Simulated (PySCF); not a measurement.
# C₅H₁₀O₂S: a tour of settings, part 2 of 2

PySCF 2.14.0. Atoms count from 0. Earlier steps stand in the parts before.

## (5) J couplings: PBE0/6-31G

What the job is given:

```
{"job": {"kind": "j", "xc": "PBE0", "basis": "6-31G", "grid": 1}, "charge": 0, "multiplicity": 1}
C      2.738726     0.485146    -0.699226
C      1.932557    -0.790444    -0.454627
C      0.663617    -0.486840     0.269034
C     -0.555826    -0.767945    -0.144231
S     -1.954570    -0.329856     0.879488
C     -2.763992     1.002144    -0.057339
O     -1.472115     0.218939     2.118165
O     -2.855834    -1.449103     0.936969
H      2.180955     1.171163    -1.332313
H      2.957103     0.983439     0.241824
H      3.678164     0.247498    -1.191451
H      1.716456    -1.286625    -1.402098
H      2.524925    -1.471165     0.162378
H      0.758925     0.023893     1.219124
H     -0.808674    -1.288231    -1.050591
H     -3.608767     1.349020     0.524456
H     -3.096471     0.597165    -1.003854
H     -2.043941     1.798122    -0.193983
```

With the program's defaults for keys left out, this is: PBE0/6-31G indirect spin-spin coupling, non-relativistic, gas phase.

The log of the run:

```text
final grid: 67296 points
cycle   1  E = -743.9148643967  dE =  2.022e+00  |g| = 1.183e+00  |ddm| = 4.222e+00
cycle   2  E = -743.1690760943  dE =  7.458e-01  |g| = 2.227e+00  |ddm| = 5.457e+00
cycle   3  E = -744.2139166357  dE = -1.045e+00  |g| = 2.774e-01  |ddm| = 4.083e+00
cycle   4  E = -744.2344408820  dE = -2.052e-02  |g| = 7.404e-02  |ddm| = 4.474e-01
cycle   5  E = -744.2356224812  dE = -1.182e-03  |g| = 3.026e-02  |ddm| = 8.794e-02
cycle   6  E = -744.2358655461  dE = -2.431e-04  |g| = 4.480e-03  |ddm| = 3.623e-02
cycle   7  E = -744.2358685217  dE = -2.976e-06  |g| = 3.354e-03  |ddm| = 9.773e-03
cycle   8  E = -744.2358707773  dE = -2.256e-06  |g| = 5.500e-04  |ddm| = 4.450e-03
cycle   9  E = -744.2358708407  dE = -6.335e-08  |g| = 1.807e-04  |ddm| = 8.896e-04
cycle  10  E = -744.2358708497  dE = -9.023e-09  |g| = 2.633e-05  |ddm| = 2.788e-04
cycle  11  E = -744.2358708499  dE = -1.905e-10  |g| = 1.139e-05  |ddm| = 5.611e-05
converged SCF energy = -744.2358708499

Indirect spin-spin couplings (Hz)
  i      j    bonds     total        FC       PSO       DSO        SD
  0 C    1 C    1     43.085    42.843     0.064     0.178         -
  0 C    2 C    2     -4.696    -4.589    -0.136     0.028         -
  0 C    3 C    3      5.816     5.737     0.109    -0.030         -
  0 C    4 S    4     -0.433    -0.431     0.004    -0.005         -
  0 C    5 C    5      0.498     0.503     0.009    -0.013         -
  0 C    8 H    1    143.154   141.362     1.068     0.724         -
  0 C    9 H    1    142.675   140.892     1.061     0.723         -
  0 C   10 H    1    143.057   141.273     1.096     0.687         -
  0 C   11 H    2     -4.630    -4.655     0.220    -0.195         -
  0 C   12 H    2     -7.782    -7.836     0.244    -0.190         -
  0 C   13 H    3      3.526     3.438     0.042     0.046         -
  0 C   14 H    4     -1.956    -1.894     0.080    -0.142         -
  0 C   15 H    6      0.349     0.442     0.054    -0.148         -
  1 C    2 C    1     52.195    53.298    -1.341     0.238         -
  1 C    3 C    2     -1.860    -1.688    -0.170    -0.002         -
  1 C    4 S    3      2.461     2.452     0.017    -0.008         -
  1 C    5 C    4      0.419     0.426     0.027    -0.033         -
  1 C    7 O    4     -0.175    -0.167    -0.037     0.029         -
  1 C    8 H    2     -5.306    -5.336     0.184    -0.154         -
  1 C    9 H    2     -5.202    -5.233     0.194    -0.163         -
  1 C   10 H    2     -4.123    -4.158     0.210    -0.175         -
  1 C   11 H    1    150.244   148.373     0.912     0.958         -
  1 C   12 H    1    152.262   150.388     0.935     0.939         -
  1 C   13 H    2     -0.357    -0.211     0.000    -0.147         -
  1 C   14 H    3      5.487     5.549    -0.103     0.040         -
  1 C   15 H    5     -0.152    -0.005     0.083    -0.230         -
  2 C    3 C    1     85.287    93.003    -7.978     0.261         -
  2 C    4 S    2     -0.249    -0.282     0.022     0.012         -
  2 C    5 C    3      0.979     0.928     0.085    -0.034         -
  2 C    6 O    3     -0.638    -0.722     0.108    -0.024         -
  2 C    7 O    3     -0.421    -0.305    -0.164     0.049         -
  2 C    8 H    3      2.217     2.059     0.042     0.117         -
  2 C    9 H    3      3.514     3.471    -0.089     0.132         -
  2 C   10 H    3     10.461    10.672     0.159    -0.370         -
  2 C   11 H    2     -5.962    -5.550    -0.349    -0.063         -
  2 C   12 H    2    -10.674   -10.683     0.021    -0.012         -
  2 C   13 H    1    163.946   163.064    -0.279     1.161         -
  2 C   14 H    2     -6.264    -4.514    -1.383    -0.367         -
  2 C   15 H    4      1.410     1.653     0.080    -0.323         -
  2 C   17 H    4      0.180     0.112    -0.025     0.093         -
  3 C    4 S    1      0.564     1.253    -0.767     0.078         -
  3 C    5 C    2     13.593    13.717    -0.144     0.019         -
  3 C    6 O    2     -0.931    -1.647     0.695     0.021         -
  3 C    7 O    2     -2.101    -2.765     0.648     0.016         -
  3 C    8 H    4     -0.430    -0.496     0.018     0.048         -
  3 C    9 H    4     -0.432    -0.400     0.138    -0.171         -
  3 C   10 H    4      1.393     1.489     0.154    -0.251         -
  3 C   11 H    3      4.866     4.960    -0.275     0.182         -
  3 C   12 H    3     10.354    10.541     0.058    -0.245         -
  3 C   13 H    2    -10.461    -8.761    -1.542    -0.157         -
  3 C   14 H    1    187.613   186.432    -0.048     1.230         -
  3 C   15 H    3      2.830     3.187     0.073    -0.430         -
  3 C   16 H    3     -1.054    -1.149    -0.052     0.146         -
  3 C   17 H    3     -1.171    -1.306    -0.038     0.173         -
  4 S    5 C    1      0.601     0.850    -0.312     0.064         -
  4 S   10 H    5      0.194     0.232     0.010    -0.048         -
  4 S   11 H    4     -0.409    -0.374    -0.004    -0.031         -
  4 S   12 H    4     -0.403    -0.361    -0.002    -0.040         -
  4 S   13 H    3      4.274     4.284    -0.079     0.069         -
  4 S   14 H    2      4.657     4.803    -0.166     0.020         -
  4 S   15 H    2     -2.106    -2.067    -0.070     0.031         -
  4 S   16 H    2     -1.197    -1.193    -0.038     0.034         -
  4 S   17 H    2     -1.358    -1.323    -0.072     0.038         -
  5 C    6 O    2     -2.235    -2.985     0.724     0.027         -
  5 C    7 O    2     -2.358    -3.122     0.735     0.028         -
  5 C   10 H    6      0.174     0.256     0.054    -0.136         -
  5 C   13 H    4     -0.313    -0.228     0.048    -0.132         -
  5 C   14 H    3     -0.811    -0.825     0.028    -0.014         -
  5 C   15 H    1    157.638   156.017     0.734     0.887         -
  5 C   16 H    1    153.497   151.779     0.818     0.901         -
  5 C   17 H    1    153.517   151.797     0.812     0.908         -
  6 O   14 H    3      0.917     0.382     0.184     0.351         -
  6 O   15 H    3      0.393     0.361     0.001     0.030         -
  6 O   16 H    3     -0.272    -0.841     0.211     0.358         -
  6 O   17 H    3      0.214     0.274    -0.064     0.005         -
  7 O   12 H    5     -0.197    -0.261    -0.027     0.091         -
  7 O   14 H    3      0.203     0.250    -0.031    -0.016         -
  7 O   15 H    3      0.422     0.370    -0.000     0.052         -
  7 O   16 H    3      0.186     0.266    -0.079    -0.001         -
  7 O   17 H    3     -0.062    -0.673     0.253     0.359         -
  8 H    9 H    2    -19.284   -17.846     1.004    -2.442         -
  8 H   10 H    2    -19.683   -18.175     1.042    -2.549         -
  8 H   11 H    3      4.006     4.305     0.105    -0.404         -
  8 H   12 H    3     13.247    14.947     1.089    -2.790         -
  8 H   13 H    4     -0.403    -0.262     0.139    -0.280         -
  8 H   14 H    5      0.183     0.195    -0.020     0.008         -
  8 H   15 H    7     -0.294    -0.039     0.115    -0.370         -
  8 H   17 H    7      0.546    -0.004    -0.330     0.880         -
  9 H   10 H    2    -20.110   -18.605     1.060    -2.564         -
  9 H   11 H    3     12.514    14.240     1.045    -2.771         -
  9 H   12 H    3      3.414     3.694     0.179    -0.459         -
  9 H   13 H    4      0.556    -0.352    -0.571     1.479         -
  9 H   14 H    5     -0.534     0.091     0.419    -1.044         -
  9 H   15 H    7     -0.370    -0.029     0.162    -0.503         -
  9 H   16 H    7     -0.296     0.003     0.156    -0.455         -
  9 H   17 H    7      0.170    -0.000    -0.098     0.269         -
 10 H   11 H    3      2.792     3.143     0.124    -0.475         -
 10 H   12 H    3      4.689     4.987     0.136    -0.434         -
 10 H   13 H    4     -0.900    -0.147     0.596    -1.349         -
 10 H   14 H    5     -0.671    -0.247     0.331    -0.755         -
 10 H   15 H    7     -0.302     0.155     0.266    -0.723         -
 10 H   16 H    7     -0.318    -0.016     0.195    -0.496         -
 10 H   17 H    7     -0.188    -0.017     0.142    -0.313         -
 11 H   12 H    2    -19.572   -18.476     0.954    -2.051         -
 11 H   13 H    3     10.912    12.541     0.945    -2.574         -
 11 H   14 H    4      0.376    -0.539    -0.716     1.631         -
 11 H   15 H    6     -0.556     0.006     0.287    -0.849         -
 12 H   13 H    3      4.634     4.766     0.167    -0.299         -
 12 H   14 H    4     -4.194    -3.627     0.317    -0.884         -
 12 H   15 H    6     -0.156     0.477     0.330    -0.963         -
 12 H   16 H    6     -0.458     0.028     0.290    -0.777         -
 12 H   17 H    6     -0.254     0.122     0.275    -0.651         -
 13 H   14 H    3     13.696    16.010     0.512    -2.825         -
 13 H   15 H    5     -1.186    -0.411     0.240    -1.015         -
 13 H   16 H    5     -0.839    -0.057     0.301    -1.082         -
 13 H   17 H    5      0.158    -0.106    -0.207     0.471         -
 14 H   15 H    4     -0.950     0.069     0.473    -1.491         -
 14 H   16 H    4      0.971     0.212    -0.328     1.087         -
 15 H   16 H    2    -19.855   -18.701     1.085    -2.239         -
 15 H   17 H    2    -19.752   -18.592     1.061    -2.222         -
 16 H   17 H    2    -18.157   -16.914     1.058    -2.300         -
```

Run time: 9.6 s. Hardware: 1 thread of Arm Neoverse V2, shared host; peak memory 0.74 GiB.

The basis is not made for couplings: without tight functions at the nuclei these values are rough.

This run: J(C3,H14) 187.6 Hz, J(C2,H13) 163.9 Hz, J(C5,H15) 154.9 Hz (means over like pairs).

## (6) NMR shieldings: LC-wPBE/pcSseg-0 in cyclohexane

Same as in step 5 but for these lines:

```diff
@@ -1,2 +1,2 @@
-{"job": {"kind": "j", "xc": "PBE0", "basis": "6-31G", "grid": 1}, "charge": 0, "multiplicity": 1}
+{"job": {"kind": "nmr", "xc": "LC-wPBE", "basis": "pcSseg-0", "solvent": "cyclohexane", "pop": true, "scf": {"guess": "sap", "conv": 1e-08}}, "charge": 0, "multiplicity": 1}
 C      2.738726     0.485146    -0.699226
```

With the program's defaults for keys left out, this is: GIAO LC-wPBE/pcSseg-0 NMR shielding, non-relativistic, IEF-PCM cyclohexane.

The log of the run:

```text
final grid: 143928 points
cycle   1  E = -726.7502264510  dE =  1.088e+01  |g| = 6.300e+00  |ddm| = 3.794e+01
cycle   2  E = -628.2151490607  dE =  9.854e+01  |g| = 1.076e+01  |ddm| = 5.982e+01
cycle   3  E = -735.1649322776  dE = -1.069e+02  |g| = 4.236e+00  |ddm| = 4.781e+01
cycle   4  E = -742.2852547778  dE = -7.120e+00  |g| = 2.040e+00  |ddm| = 1.379e+01
cycle   5  E = -743.2101293629  dE = -9.249e-01  |g| = 7.768e-01  |ddm| = 3.187e+00
cycle   6  E = -743.3090029956  dE = -9.887e-02  |g| = 3.484e-01  |ddm| = 9.560e-01
cycle   7  E = -743.3407625011  dE = -3.176e-02  |g| = 1.324e-01  |ddm| = 4.519e-01
cycle   8  E = -743.3466862600  dE = -5.924e-03  |g| = 3.894e-02  |ddm| = 2.995e-01
cycle   9  E = -743.3471484434  dE = -4.622e-04  |g| = 1.529e-02  |ddm| = 9.115e-02
cycle  10  E = -743.3472093427  dE = -6.090e-05  |g| = 5.552e-03  |ddm| = 2.894e-02
cycle  11  E = -743.3472199252  dE = -1.058e-05  |g| = 2.447e-03  |ddm| = 1.458e-02
cycle  12  E = -743.3472221377  dE = -2.212e-06  |g| = 9.865e-04  |ddm| = 6.585e-03
cycle  13  E = -743.3472224893  dE = -3.516e-07  |g| = 2.120e-04  |ddm| = 2.802e-03
cycle  14  E = -743.3472225097  dE = -2.039e-08  |g| = 8.089e-05  |ddm| = 6.805e-04
cycle  15  E = -743.3472225115  dE = -1.841e-09  |g| = 2.981e-05  |ddm| = 1.390e-04
converged SCF energy = -743.3472225115

GIAO shielding tensors (ppm)
atom      isotropic    diamagn.    paramagn.     s11        s22        s33       span
  0 C      186.188     244.664     -58.475    177.412    181.372    199.781     22.369
  1 C      173.984     243.298     -69.313    157.847    174.639    189.467     31.621
  2 C       34.536     261.070    -226.534    -97.415     17.531    183.491    280.906
  3 C       53.194     265.875    -212.681    -40.337     89.783    110.135    150.472
  4 S      263.684    1042.759    -779.074    106.928    215.926    468.199    361.271
  5 C      143.285     258.758    -115.473    104.722    120.272    204.859    100.137
  6 O      178.793     401.934    -223.140     81.446    197.152    257.782    176.337
  7 O      154.714     396.599    -241.885     41.763    179.913    242.467    200.704
  8 H       32.170      27.580       4.590     27.676     31.041     37.794     10.119
  9 H       31.874      27.894       3.980     27.410     30.307     37.903     10.493
 10 H       31.786      28.701       3.086     26.959     28.681     39.720     12.761
 11 H       30.752      30.176       0.576     25.462     30.998     35.797     10.334
 12 H       30.791      30.079       0.711     25.868     29.254     37.249     11.381
 13 H       26.085      30.950      -4.865     21.554     24.375     32.325     10.771
 14 H       27.125      32.209      -5.085     25.496     26.123     29.755      4.259
 15 H       29.907      30.254      -0.347     26.722     26.906     36.093      9.372
 16 H       30.242      29.952       0.289     27.058     27.764     35.903      8.845
 17 H       30.478      28.587       1.891     26.729     28.697     36.009      9.280
```

It took 14 s on 1 thread of Arm Neoverse V2, shared host; peak memory 0.79 GiB.

No reference compound was run at this level, so shieldings alone are listed. Atoms listed in one row are averaged.

```
        atoms                              environment  σ (ppm)
           C2                                alkene CH     34.5
           C3                                alkene CH     53.2
           C5                methyl carbon bonded to S    143.3
           C1                          allylic sp3 CH2    174.0
           C0                            methyl carbon    186.2
          H13                 hydrogen on an alkene CH    26.08
          H14                 hydrogen on an alkene CH    27.12
H15, H16, H17  hydrogen on a methyl carbon bonded to S    30.21
     H11, H12           hydrogen on an allylic sp3 CH2    30.77
  H8, H9, H10              hydrogen on a methyl carbon    31.94
           S4                           sulfone sulfur      264
       O6, O7                               S=O oxygen    166.8
```

Charges from the same density, by scheme (e):

```
 atoms  Mulliken    IAO  Hirshfeld  ESP fit
    C0     -0.62  -0.43      -0.10    -0.37
    C1     -0.56  -0.28      -0.04     0.10
    C2     -0.10  -0.07       0.00     0.04
    C3     -0.51  -0.40      -0.10    -0.70
    S4      1.48   1.77       0.65     1.69
    C5     -0.82  -0.63      -0.12    -0.83
O6, O7     -0.79  -0.84      -0.41    -0.77
```

Mayer bond orders: C0–C1 0.97, C1–C2 1.01, C2–C3 1.94, C3–S4 0.72, S4–C5 0.70, S4–O6 1.20, S4–O7 1.24.

## (7) Comparing the runs: spin-spin couplings

Couplings (Hz), each a mean over the pairs like the one named, with basis size and wall time:

```
          run  C3–H14  C2–H13  C5–H15  C1–H11  C0–H8  C2–C3  C1–C2  functions   time
PBE0/6-311G**   163.4   142.1   129.6   119.8  117.9   80.2   39.4        212   36 s
   PBE0/6-31G   187.6   163.9   154.9   151.3  143.0   85.3   52.2         96  9.6 s
```

## (8) Comparing the runs: electronic excitations

Excitations and ground-state properties, with basis size and wall time:

```
                     run  lowest singlet (eV)  brightest (eV)      f  gap (eV)  α (Å³)  μ (D)  functions  time
PBE0/pcSseg-1 in acetone                 6.33            7.38  0.626      7.53   14.92   6.45        193  31 s
           B97-2/pcseg-1                 5.97            5.97  0.004      7.01   11.69   5.24        166  17 s
```

## (9) Results

The summary covers parts 1 to 2.

| quantity | value |
| --- | --- |
| largest coupling of the table (PBE0/6-311G**) | 1J(C,H) C3–H14, 163.4 Hz |
| lowest singlet (PBE0/pcSseg-1) | 6.33 eV (196 nm), f = 0.003 |
| brightest single state of those computed | state 3, 7.38 eV, f = 0.626 |
| lowest triplet | 4.46 eV |
| shieldings of C, H (LC-wPBE/pcSseg-0, cyclohexane, a mean where the table joins atoms) | C2 34.5, C3 53.2, C5 143.3, C1 174.0, C0 186.2, H13 26.1, H14 27.1, H15 30.2 ppm and more |
| range of J(C3,H14), mean over like pairs | 163.4 to 187.6 Hz |
| range of the lowest singlet | 5.97 to 6.33 eV |

What this shows: Single values in the summary come from the first sound run of each kind (PBE0/6-311G**; PBE0/pcSseg-1; LC-wPBE/pcSseg-0), which need not be the best level. In the run at PBE0/6-311G**, the largest coupling of the table is C3–H14, 163.4 Hz, of which the Fermi-contact term gives 162.3 Hz. Couplings across rotatable bonds belong to this one conformer; where others are populated, the observed values are averages. The first singlet state (HOMO−1→LUMO 0.70, HOMO→LUMO 0.27) lies at 6.33 eV and is weak; of the 12 states computed, the strongest absorption comes from state 3 at 7.38 eV. The lowest triplet lies 1.87 eV below the lowest singlet. The basis of PBE0/pcSseg-1 has no diffuse functions, so Rydberg states are missing and the high states are unreliable. At LC-wPBE/pcSseg-0: The widest tensor belongs to S4: span 361 ppm, with a paramagnetic part of -779 ppm. The coupling C3–H14, as a mean over pairs of its kind, runs from 163.4 Hz (PBE0/6-311G**) to 187.6 Hz (PBE0/6-31G). The lowest singlet runs from 5.97 eV (B97-2/pcseg-1) to 6.33 eV (PBE0/pcSseg-1 in acetone), while the orbital gap spans 7.01 to 7.53 eV. The lowest state need not be the same one in every run. The runs solved for a few states only, so the brightest column depends on that window. Couplings from bases without tight functions are rough.
